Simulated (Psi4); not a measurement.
# [SiCl3]+ (SMILES Cl[Si+](Cl)Cl): CAM-B3LYP/6-31G(d) (spherical functions, sweep point 7)

What is the vertical ionisation energy of [SiCl3]+ at CAM-B3LYP/6-31G* (spherical functions, sweep point 7)? 

Program for the calculation: Psi4 1.11.

4 further runs of the same task are left out: 4 set aside as unsound or not needed. Runs told in other sessions of the task aren't counted.

**1. The structure to begin with**

[SiCl3]+ has 4 atoms, charge +1, and is taken as a singlet. SMILES: `Cl[Si+](Cl)Cl`. Geometry: relaxed at PBE0-D4/def2-TZVP.

Bond lengths: Cl1–Si2 1.947 Å, Si2–Cl3 1.947 Å, Si2–Cl4 1.947 Å. Angles: Cl1–Si2–Cl3 120.0°, Cl1–Si2–Cl4 120.0°, Cl3–Si2–Cl4 120.0°.

**2. A single-point energy at CAM-B3LYP/6-31G(d) (spherical functions, sweep point 7)**

input.inp

```
memory 1.6 GB

molecule {
  1 1
  Cl    -2.94041385    -1.17597657     1.87252962
  Si     0.00000000    -0.00018897    -0.00018897
  Cl     3.34859469    -1.26536061     0.84943189
  Cl    -0.40818084     2.44152615    -2.72177254
  units au
  symmetry c1
}

set {
  puream true
  scf_type pk
  dft_radial_points 150
  dft_spherical_points 974
}

e = energy("cam-b3lyp/6-31G*")
```

Started as:

```console
$ psi4 -i input.inp -o input.out -n 1
```

input.out:

```text
[...]
  Running in c1 symmetry.
[...]
  Nuclear repulsion =  330.127151137488966
[...]
  Multiplicity = 1
[...]
  Nalpha       = 32
  Nbeta        = 32
[...]
    Number of basis functions: 72
[...]
   @RKS iter   1: -1669.80981055222446    5.85536e-01   3.42060e-03 ADIIS/DIIS
[...]
   @RKS iter   7: -1669.84958567255330   -1.24426e-08   1.79687e-07 DIIS
[...]
    Orbital Energies [Eh]
    ---------------------
    Doubly Occupied:
       1A   -101.859696     2A   -101.859694     3A   -101.859674
       4A    -66.582302     5A     -9.794243     6A     -9.794241
       7A     -9.794171     8A     -7.556716     9A     -7.556714
      10A     -7.556687    11A     -7.549786    12A     -7.549768
      13A     -7.549766    14A     -7.548137    15A     -7.548137
      16A     -7.548134    17A     -5.734851    18A     -4.096838
      19A     -4.092016    20A     -4.092016    21A     -1.213388
      22A     -1.169768    23A     -1.169766    24A     -0.843222
      25A     -0.742805    26A     -0.742803    27A     -0.697432
      28A     -0.657944    29A     -0.657943    30A     -0.644310
      31A     -0.644308    32A     -0.621128
[...]
  @RKS Final Energy: -1669.84958567255330
   => Energetics <=
    Nuclear Repulsion Energy =            330.1271511374889656
    One-Electron Energy =               -2949.3359861596022711
    Two-Electron Energy =                1030.1938966753712066
    DFT Exchange-Correlation Energy =     -80.8346473258111473
    Empirical Dispersion Energy =           0.0000000000000000
    VV10 Nonlocal Energy =                  0.0000000000000000
    Total Energy =                      -1669.8495856725533031
[...]
 Multipole Moments:
 ------------------------------------------------------------------------------------
     Multipole            Electronic (a.u.)      Nuclear  (a.u.)        Total (a.u.)
 ------------------------------------------------------------------------------------
 L = 1.  Multiply by 2.5417464519 to convert [e a0] to [Debye]
 Dipole X            :          0.0000169            0.0000000            0.0000169
 Dipole Y            :         -0.0000993           -0.0000794           -0.0001787
 Dipole Z            :         -0.0001131           -0.0000794           -0.0001924
 Magnitude           :                                                    0.0002632
[...]
```

It took 16 s on 1 thread of Intel Xeon Platinum 8259CL at 2.50GHz (Skylake/Cascade Lake), shared host; peak memory 1.2 GiB.

**3. Doublet [SiCl3]2+, same level**

calc.dat

```
memory 1600 mb

molecule {
  2 2
  Cl    -2.94041385    -1.17597657     1.87252962
  Si     0.00000000    -0.00018897    -0.00018897
  Cl     3.34859469    -1.26536061     0.84943189
  Cl    -0.40818084     2.44152615    -2.72177254
  units bohr
  symmetry c1
}

set basis 6-31G*
set reference uks
set puream true
set scf_type pk
set dft_radial_points 150
set dft_spherical_points 974
set maxiter 100

e, wfn = energy('cam-b3lyp', return_wfn=True)
```

Started as:

```console
$ psi4 -n 1 calc.dat calc.out
```

calc.out:

```text
[...]
  Running in c1 symmetry.
[...]
  Nuclear repulsion =  330.127151137488966
[...]
  Multiplicity = 2
[...]
  Nalpha       = 32
  Nbeta        = 31
[...]
    Number of basis functions: 72
[...]
   @UKS iter   1: -1669.13933982207777    1.25601e+00   3.39608e-03 ADIIS/DIIS
[...]
   @UKS iter   8: -1669.18596056282468   -1.64350e-08   8.72271e-07 DIIS
[...]
   @S^2 Observed:                7.589645113E-01
[...]
    Orbital Energies [Eh]
    ---------------------
    Alpha Occupied:
       1A   -102.124436     2A   -102.124431     3A   -102.124411
       4A    -66.814070     5A    -10.054883     6A    -10.054879
       7A    -10.054811     8A     -7.815960     9A     -7.815959
      10A     -7.815953    11A     -7.815527    12A     -7.815523
      13A     -7.815497    14A     -7.807860    15A     -7.807844
      16A     -7.807839    17A     -5.966284    18A     -4.328072
      19A     -4.323544    20A     -4.323544    21A     -1.460341
      22A     -1.419693    23A     -1.419692    24A     -1.078118
      25A     -0.981058    26A     -0.981055    27A     -0.927211
      28A     -0.910082    29A     -0.910079    30A     -0.880514
      31A     -0.878952    32A     -0.878951
[...]
  @UKS Final Energy: -1669.18596056282468
   => Energetics <=
    Nuclear Repulsion Energy =            330.1271511374889656
    One-Electron Energy =               -2933.2962998230636913
    Two-Electron Energy =                1014.5744144347894462
    DFT Exchange-Correlation Energy =     -80.5912263120391827
    Empirical Dispersion Energy =           0.0000000000000000
    VV10 Nonlocal Energy =                  0.0000000000000000
    Total Energy =                      -1669.1859605628244481
  UHF NO Occupations:
  HONO-2 :   30  A 1.9980371
  HONO-1 :   31  A 1.9980368
[...]
 Multipole Moments:
 ------------------------------------------------------------------------------------
     Multipole            Electronic (a.u.)      Nuclear  (a.u.)        Total (a.u.)
 ------------------------------------------------------------------------------------
 L = 1.  Multiply by 2.5417464519 to convert [e a0] to [Debye]
 Dipole X            :         -0.0001858            0.0000000           -0.0001858
 Dipole Y            :         -0.0001411           -0.0000794           -0.0002204
 Dipole Z            :          0.0000126           -0.0000794           -0.0000668
 Magnitude           :                                                    0.0002959
[...]
```

It took 26 s on 1 thread of Intel Xeon Platinum 8259CL at 2.50GHz (Skylake/Cascade Lake), shared host; peak memory 1.2 GiB.

**4. What came out**

Level: CAM-B3LYP/6-31G* (spherical functions, sweep point 7).

```
                                             quantity           value
                       singlet [SiCl3]+: total energy  -1669.84959 Eh
                        singlet [SiCl3]+: HOMO energy       -16.90 eV
                        singlet [SiCl3]+: LUMO energy        -7.45 eV
                      singlet [SiCl3]+: HOMO–LUMO gap         9.45 eV
                      doublet [SiCl3]2+: total energy  -1669.18596 Eh
doublet [SiCl3]2+: HOMO energy (highest over α and β)       -23.20 eV
 doublet [SiCl3]2+: LUMO energy (lowest over α and β)       -19.21 eV
                              doublet [SiCl3]2+: ⟨S²⟩           0.759
 vertical ionisation energy (to the doublet dication)       18.058 eV
```

Removing an electron at fixed nuclei costs 18.06 eV (416 kcal/mol). The negative HOMO energy of the first species, 16.90 eV, lies 1.16 eV below that difference.
